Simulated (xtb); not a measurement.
# GFN2-xTB run of Ge2NH7O (SMILES [NH2][GeH2][O][GeH3])

Wanted: a geometry optimisation of Ge2NH7O. 

Program for the calculation: xtb 6.7.1.

8 further runs of the same task are left out: 8 set aside as unsound or not needed.

## Step 1: The system as given

Ge2NH7O has 11 atoms, charge 0, and is taken as a singlet. As SMILES, `[NH2][GeH2][O][GeH3]`. The shape comes from GFN2-xTB, which is rough for such elements, and wasn't checked as a minimum. This is one conformer, not always the lowest. The run starts from this shape.

Bond lengths: N1–Ge2 1.807 Å, Ge2–O3 1.744 Å, O3–Ge4 1.735 Å, N1–H5 1.012 Å, N1–H6 1.010 Å, Ge2–H7 1.510 Å, Ge2–H8 1.503 Å, Ge4–H9 1.501 Å, Ge4–H10 1.498 Å, Ge4–H11 1.502 Å. Some angles: N1–Ge2–O3 106.1°, Ge2–O3–Ge4 141.3°, N1–Ge2–H7 118.4°, N1–Ge2–H8 107.0°, O3–Ge2–H7 101.0°, O3–Ge2–H8 110.8°, Ge2–N1–H5 116.0°, Ge2–N1–H6 117.0°, O3–Ge4–H9 110.0°, O3–Ge4–H10 102.5°.

## Step 2: A geometry optimisation at GFN2-xTB

detailed.inp reads:

```
$chrg 0
$spin 0
$end
```

struc.tmol reads:

```
$coord
     -2.369414204101      2.853751009842     -0.219189333195  n
      0.468198544637      1.760714522098     -1.771334782918  ge
      1.738396856566     -0.569431173133      0.181640475099  o
      0.958979316464     -3.413809141398      1.613051322719  ge
     -2.172107899429      3.400675544832      1.602695623556  h
     -3.407232894484      4.165466604729     -1.136783647530  h
      2.675625425335      3.556181107627     -1.980980999184  h
     -0.322481763167      0.664900136950     -4.269685000502  h
     -1.525216852447     -3.174286355101      2.960426049577  h
      3.119389811181     -3.812805915351      3.398974791319  h
      0.835844762183     -5.431337443832     -0.378814498942  h
$end
```

The run is started by

```
$ xtb struc.tmol -I detailed.inp -o vtight --gfn 2 > run.log
```

What it wrote:

```text
* xtb version 6.7.1
   ID    Z sym.   atoms
    1    7 n      1
    2   32 ge     2, 4
    3    8 o      3
    4    1 h      5-11

           -------------------------------------------------
          |                Calculation Setup                |
           -------------------------------------------------

          program call               : xtb struc.tmol -I detailed.inp -o vtight --gfn 2
          coordinate file            : struc.tmol
          omp threads                :                     1

           -------------------------------------------------
          |                 G F N 2 - x T B                 |
           -------------------------------------------------

      * Hamiltonian:
        H0-scaling (s, p, d)           1.850000    2.230000    2.230000
        zeta-weighting                 0.500000
      * Dispersion:
        s8                             2.700000
        a1                             0.520000
        a2                             5.000000
        s9                             5.000000
      * Repulsion:
        kExp                           1.500000    1.000000
        rExp                           1.000000
      * Coulomb:
        alpha                          2.000000
        third order                    shell-resolved
        anisotropic                    true
        a3                             3.000000
        a5                             4.000000
        cn-shift                       1.200000
        cn-exp                         4.000000
        max-rad                        5.000000

          ...................................................
          :                      SETUP                      :
          :.................................................:
          :  # basis functions                  35          :
          :  # atomic orbitals                  33          :
          :  # shells                           17          :
          :  # electrons                        26          :
          :  max. iterations                   250          :
          :  Hamiltonian                  GFN2-xTB          :
          :  restarted?                      false          :
          :  GBSA solvation                  false          :
          :  PC potential                    false          :
          :  electronic temp.          300.0000000     K    :
          :  accuracy                    1.0000000          :
          :  -> integral cutoff          0.2500000E+02      :
          :  -> integral neglect         0.1000000E-07      :
          :  -> SCF convergence          0.1000000E-05 Eh   :
          :  -> wf. convergence          0.1000000E-03 e    :
          :  Broyden damping             0.4000000          :
          :  net charge                          0          :
          :  unpaired electrons                  0          :
          ...................................................

 iter      E             dE          RMSdq      gap      omega  full diag
   1    -14.1411506 -0.141412E+02  0.144E+01    4.14       0.0  T
   2    -14.1375462  0.360443E-02  0.946E+00    6.81       1.0  T
   3    -14.4539130 -0.316367E+00  0.596E+00    6.78       1.0  T
[... 8 lines of this table left out ...]
  12    -14.5303632 -0.103960E-09  0.393E-04    6.96      76.7  T

   *** convergence criteria satisfied after 12 iterations ***

         #    Occupation            Energy/Eh            Energy/eV
      -------------------------------------------------------------
         1        2.0000           -0.6759468             -18.3934
       ...           ...                  ...                  ...
         7        2.0000           -0.4799219             -13.0593
         8        2.0000           -0.4781635             -13.0115
         9        2.0000           -0.4562873             -12.4162
[... 8 lines of this table left out ...]
        18                         -0.0781808              -2.1274
       ...                                ...                  ...
        33                          1.2764542              34.7341
      -------------------------------------------------------------
                  HL-Gap            0.2556195 Eh            6.9558 eV
             Fermi-level           -0.2726088 Eh           -7.4181 eV

 SCC (total)                   0 d,  0 h,  0 min,  0.014 sec
 SCC setup                      ...        0 min,  0.000 sec (  1.028%)
 Dispersion                     ...        0 min,  0.000 sec (  0.463%)
 classical contributions        ...        0 min,  0.000 sec (  0.175%)
 integral evaluation            ...        0 min,  0.002 sec ( 14.466%)
 iterations                     ...        0 min,  0.007 sec ( 49.579%)
 molecular gradient             ...        0 min,  0.005 sec ( 33.054%)
 printout                       ...        0 min,  0.000 sec (  1.151%)

[... 43 lines left out ...]
          :   energy convergence         0.1000000E-06 Eh   :
[... 65 lines left out ...]
 * total energy  :   -14.4447315 Eh     change       -0.7982714E-05 Eh
[... 71 lines left out ...]
 * total energy  :   -14.4447421 Eh     change       -0.7124792E-06 Eh
[... 67 lines left out ...]
 * total energy  :   -14.4447437 Eh     change       -0.3890137E-06 Eh
[... 66 lines left out ...]
 * total energy  :   -14.4447449 Eh     change       -0.2368969E-06 Eh
[... 64 lines left out ...]
 * total energy  :   -14.4447459 Eh     change       -0.2924194E-06 Eh
[... 75 lines left out ...]
 * total energy  :   -14.4447470 Eh     change       -0.2114895E-06 Eh
[... 64 lines left out ...]
 * total energy  :   -14.4447478 Eh     change       -0.2040730E-06 Eh
[... 63 lines left out ...]
 * total energy  :   -14.4447487 Eh     change       -0.2202382E-06 Eh
[... 63 lines left out ...]
 * total energy  :   -14.4447495 Eh     change       -0.2089545E-06 Eh
[... 63 lines left out ...]
 * total energy  :   -14.4447503 Eh     change       -0.1944393E-06 Eh
[... 74 lines left out ...]
 * total energy  :   -14.4447511 Eh     change       -0.1843742E-06 Eh
[... 63 lines left out ...]
 * total energy  :   -14.4447518 Eh     change       -0.1789232E-06 Eh
[... 63 lines left out ...]
 * total energy  :   -14.4447525 Eh     change       -0.1810843E-06 Eh
[... 63 lines left out ...]
 * total energy  :   -14.4447533 Eh     change       -0.1878509E-06 Eh
[... 63 lines left out ...]
 * total energy  :   -14.4447540 Eh     change       -0.1844673E-06 Eh
[... 63 lines left out ...]
 * total energy  :   -14.4447547 Eh     change       -0.1743454E-06 Eh
[... 74 lines left out ...]
 * total energy  :   -14.4447554 Eh     change       -0.1676556E-06 Eh
[... 52 lines left out ...]
 * total energy  :   -14.4447656 Eh     change       -0.1292515E-06 Eh
[... 63 lines left out ...]
 * total energy  :   -14.4447661 Eh     change       -0.1244078E-06 Eh
[... 63 lines left out ...]
 * total energy  :   -14.4447665 Eh     change       -0.1214728E-06 Eh
[... 63 lines left out ...]
 * total energy  :   -14.4447670 Eh     change       -0.1196922E-06 Eh
[... 74 lines left out ...]
 * total energy  :   -14.4447675 Eh     change       -0.1156179E-06 Eh
[... 63 lines left out ...]
 * total energy  :   -14.4447680 Eh     change       -0.1165920E-06 Eh
[... 63 lines left out ...]
 * total energy  :   -14.4447684 Eh     change       -0.1184361E-06 Eh
[... 63 lines left out ...]
 * total energy  :   -14.4447689 Eh     change       -0.1164833E-06 Eh
[... 63 lines left out ...]
 * total energy  :   -14.4447694 Eh     change       -0.1121487E-06 Eh
[... 63 lines left out ...]
 * total energy  :   -14.4447698 Eh     change       -0.1092334E-06 Eh
[... 63 lines left out ...]
 * total energy  :   -14.4447702 Eh     change       -0.1074148E-06 Eh
[... 63 lines left out ...]
 * total energy  :   -14.4447707 Eh     change       -0.1067728E-06 Eh
[... 74 lines left out ...]
 * total energy  :   -14.4447711 Eh     change       -0.1068751E-06 Eh
[... 63 lines left out ...]
 * total energy  :   -14.4447715 Eh     change       -0.1027327E-06 Eh
[... 63 lines left out ...]
 * total energy  :   -14.4447719 Eh     change       -0.1034586E-06 Eh
[... 63 lines left out ...]
 * total energy  :   -14.4447723 Eh     change       -0.1033638E-06 Eh
[... 63 lines left out ...]
 * total energy  :   -14.4447727 Eh     change       -0.1002317E-06 Eh
[... 39 lines left out ...]
 final structure:
[... 64 lines left out ...]
   *** convergence criteria satisfied after 3 iterations ***
[... 16 lines left out ...]
 SCC (total)                   0 d,  0 h,  0 min,  0.008 sec
 SCC setup                      ...        0 min,  0.000 sec (  1.080%)
 Dispersion                     ...        0 min,  0.000 sec (  0.601%)
 classical contributions        ...        0 min,  0.000 sec (  0.282%)
 integral evaluation            ...        0 min,  0.002 sec ( 21.603%)
 iterations                     ...        0 min,  0.002 sec ( 26.444%)
 molecular gradient             ...        0 min,  0.004 sec ( 48.115%)
 printout                       ...        0 min,  0.000 sec (  1.706%)

         :::::::::::::::::::::::::::::::::::::::::::::::::::::
         ::                     SUMMARY                     ::
         :::::::::::::::::::::::::::::::::::::::::::::::::::::
         :: total energy             -14.444772833209 Eh    ::
         :: gradient norm              0.000026383952 Eh/a0 ::
         :: HOMO-LUMO gap              6.948745722996 eV    ::
         ::.................................................::
         :: SCC energy               -14.530504005433 Eh    ::
         :: -> isotropic ES            0.027872248876 Eh    ::
         :: -> anisotropic ES         -0.002928334955 Eh    ::
         :: -> anisotropic XC          0.003790217732 Eh    ::
         :: -> dispersion             -0.006268244087 Eh    ::
         :: repulsion energy           0.085731172224 Eh    ::
         :: add. restraining           0.000000000000 Eh    ::
         :: total charge               0.000000000000 e     ::
         :::::::::::::::::::::::::::::::::::::::::::::::::::::

           -------------------------------------------------
          |                Property Printout                |
           -------------------------------------------------

    * Orbital Energies and Occupations

         #    Occupation            Energy/Eh            Energy/eV
      -------------------------------------------------------------
         1        2.0000           -0.6760751             -18.3969
         2        2.0000           -0.6551377             -17.8272
         3        2.0000           -0.6067715             -16.5111
[... 20 lines of this table left out ...]
        24                          0.0965373               2.6269
       ...                                ...                  ...
        33                          1.2966332              35.2832
      -------------------------------------------------------------
                  HL-Gap            0.2553617 Eh            6.9487 eV
             Fermi-level           -0.2725576 Eh           -7.4167 eV

     #   Z          covCN         q      C6AA      α(0)
     1   7 n        2.554    -0.363    29.390     8.051
     2  32 ge       3.576     0.274   167.038    23.250
     3   8 o        1.562    -0.413    21.169     6.208
[... 7 lines of this table left out ...]
    11   1 h        0.938    -0.015     3.332     2.854

 Mol. C6AA /au·bohr⁶  :       2201.652421
 Mol. C8AA /au·bohr⁸  :     110326.294924
 Mol. α(0) /au        :         78.425793

Wiberg/Mayer (AO) data.
largest (>0.10) Wiberg bond orders for each atom

 ---------------------------------------------------------------------------
     #   Z sym  total        # sym  WBO       # sym  WBO       # sym  WBO
 ---------------------------------------------------------------------------
     1   7 n    3.216 --     2 ge   1.154     6 h    0.948     5 h    0.939
     2  32 ge   3.830 --     1 n    1.154     3 o    1.016     8 h    0.813
                             7 h    0.799
     3   8 o    2.362 --     4 ge   1.102     2 ge   1.016
     4  32 ge   3.606 --     3 o    1.102    11 h    0.834     9 h    0.834
                            10 h    0.832
     5   1 h    0.969 --     1 n    0.939
     6   1 h    0.972 --     1 n    0.948
     7   1 h    1.000 --     2 ge   0.799
     8   1 h    1.000 --     2 ge   0.813
     9   1 h    1.000 --     4 ge   0.834
    10   1 h    1.000 --     4 ge   0.832
    11   1 h    1.000 --     4 ge   0.834
 ---------------------------------------------------------------------------

Topologies differ in total number of bonds
Writing topology from bond orders to xtbtopo.mol

molecular dipole:
                 x           y           z       tot (Debye)
 q only:       -0.534       0.305      -0.016
   full:       -0.551       0.565       0.004       2.006
molecular quadrupole (traceless):
                xx          xy          yy          xz          yz          zz
 q only:       -3.216      -1.949       3.681      -0.498      -2.120      -0.465
  q+dip:       -1.823      -2.104       2.098      -0.724       1.804      -0.275
   full:       -4.093      -3.327       4.350      -0.504      -0.686      -0.257

           -------------------------------------------------
          |                Geometry Summary                 |
           -------------------------------------------------

      molecular mass/u    :      182.3167937
   center of mass at/Å    :        0.2999247      -0.2426184      -0.0186084
  moments of inertia/u·Å² :        0.6329915E+02   0.4754392E+03   0.5196220E+03
rotational constants/cm⁻¹ :        0.2663169E+00   0.3545696E-01   0.3244211E-01

 * 10 selected distances

     #   Z          #   Z                                           value/Å
     1   7 n        2  32 ge                                      1.8062309 (max)
     2  32 ge       3   8 o                                       1.7448492
     3   8 o        4  32 ge                                      1.7357211
     1   7 n        5   1 h                                       1.0116213
     1   7 n        6   1 h                                       1.0096588 (min)
     2  32 ge       7   1 h                                       1.5091989
     2  32 ge       8   1 h                                       1.5027148
     4  32 ge       9   1 h                                       1.5018085
     4  32 ge      10   1 h                                       1.4971819
     4  32 ge      11   1 h                                       1.5006591

 * 4 distinct bonds (by element types)

   Z      Z             #   av. dist./Å        max./Å        min./Å
   1 H    7 N           2     1.0106400     1.0116213     1.0096588
   1 H   32 Ge          5     1.5023126     1.5091989     1.4971819
   7 N   32 Ge          1     1.8062309     1.8062309     1.8062309
   8 O   32 Ge          2     1.7402852     1.7448492     1.7357211

optimized geometry written to: xtbopt.tmol

           -------------------------------------------------
          | TOTAL ENERGY              -14.444772833209 Eh   |
          | GRADIENT NORM               0.000026383952 Eh/α |
          | HOMO-LUMO GAP               6.948745722996 eV   |
           -------------------------------------------------

------------------------------------------------------------------------
------------------------------------------------------------------------
 total:
 * wall-time:     0 d,  0 h,  0 min,  1.773 sec
 *  cpu-time:     0 d,  0 h,  0 min,  1.762 sec
 * ratio c/w:     0.994 speedup
 SCF:
 * wall-time:     0 d,  0 h,  0 min,  0.014 sec
 *  cpu-time:     0 d,  0 h,  0 min,  0.014 sec
 * ratio c/w:     0.977 speedup
 ANC optimizer:
 * wall-time:     0 d,  0 h,  0 min,  1.739 sec
 *  cpu-time:     0 d,  0 h,  0 min,  1.729 sec
 * ratio c/w:     0.994 speedup
```

Standard error:

```text
normal termination of xtb
```

It took 1.9 s on 1 thread of Intel Xeon at 2.70GHz, shared host.

Steps, from the record of the run:

```csv
step,energy from the first frame kept (eV)
0,0.0000
9,-0.0008
18,-0.0008
27,-0.0009
36,-0.0009
45,-0.0010
54,-0.0010
63,-0.0011
72,-0.0011
81,-0.0011
90,-0.0012
99,-0.0012
108,-0.0013
117,-0.0013
126,-0.0013
135,-0.0014
144,-0.0014
153,-0.0014
162,-0.0014
171,-0.0015
180,-0.0015
189,-0.0015
198,-0.0016
200,-0.0016
```

After the run. Bond lengths: N1–Ge2 1.806 Å, Ge2–O3 1.745 Å, O3–Ge4 1.736 Å, N1–H5 1.012 Å, N1–H6 1.010 Å, Ge2–H7 1.509 Å, Ge2–H8 1.503 Å, Ge4–H9 1.502 Å, Ge4–H10 1.497 Å, Ge4–H11 1.501 Å. Some angles: N1–Ge2–O3 106.3°, Ge2–O3–Ge4 140.5°, N1–Ge2–H7 118.5°, N1–Ge2–H8 107.1°, O3–Ge2–H7 101.0°, O3–Ge2–H8 110.5°, Ge2–N1–H5 116.2°, Ge2–N1–H6 117.2°, O3–Ge4–H9 109.4°, O3–Ge4–H10 102.4°.

## Step 3: Results

Level: GFN2-xTB.

```
                      quantity          value
       total energy at the end   -14.44477 Eh
                 dipole moment         2.01 D
                   HOMO energy      -10.89 eV
                   LUMO energy       -3.94 eV
                 HOMO–LUMO gap        6.95 eV
             dispersion energy  -16.46 kJ/mol
mean polarisability (D4 model)     78.4 bohr³
```

At the final geometry: Bond lengths: N1–Ge2 1.806 Å, Ge2–O3 1.745 Å, O3–Ge4 1.736 Å, N1–H5 1.012 Å, N1–H6 1.010 Å, Ge2–H7 1.509 Å, Ge2–H8 1.503 Å, Ge4–H9 1.502 Å, Ge4–H10 1.497 Å, Ge4–H11 1.501 Å. Some angles: N1–Ge2–O3 106.3°, Ge2–O3–Ge4 140.5°, N1–Ge2–H7 118.5°, N1–Ge2–H8 107.1°, O3–Ge2–H7 101.0°, O3–Ge2–H8 110.5°, Ge2–N1–H5 116.2°, Ge2–N1–H6 117.2°, O3–Ge4–H9 109.4°, O3–Ge4–H10 102.4°. The optimisation took 201 steps and changed the energy by -0.002 eV. Mulliken charges run from -0.41 on O3 to +0.27 on Ge2.
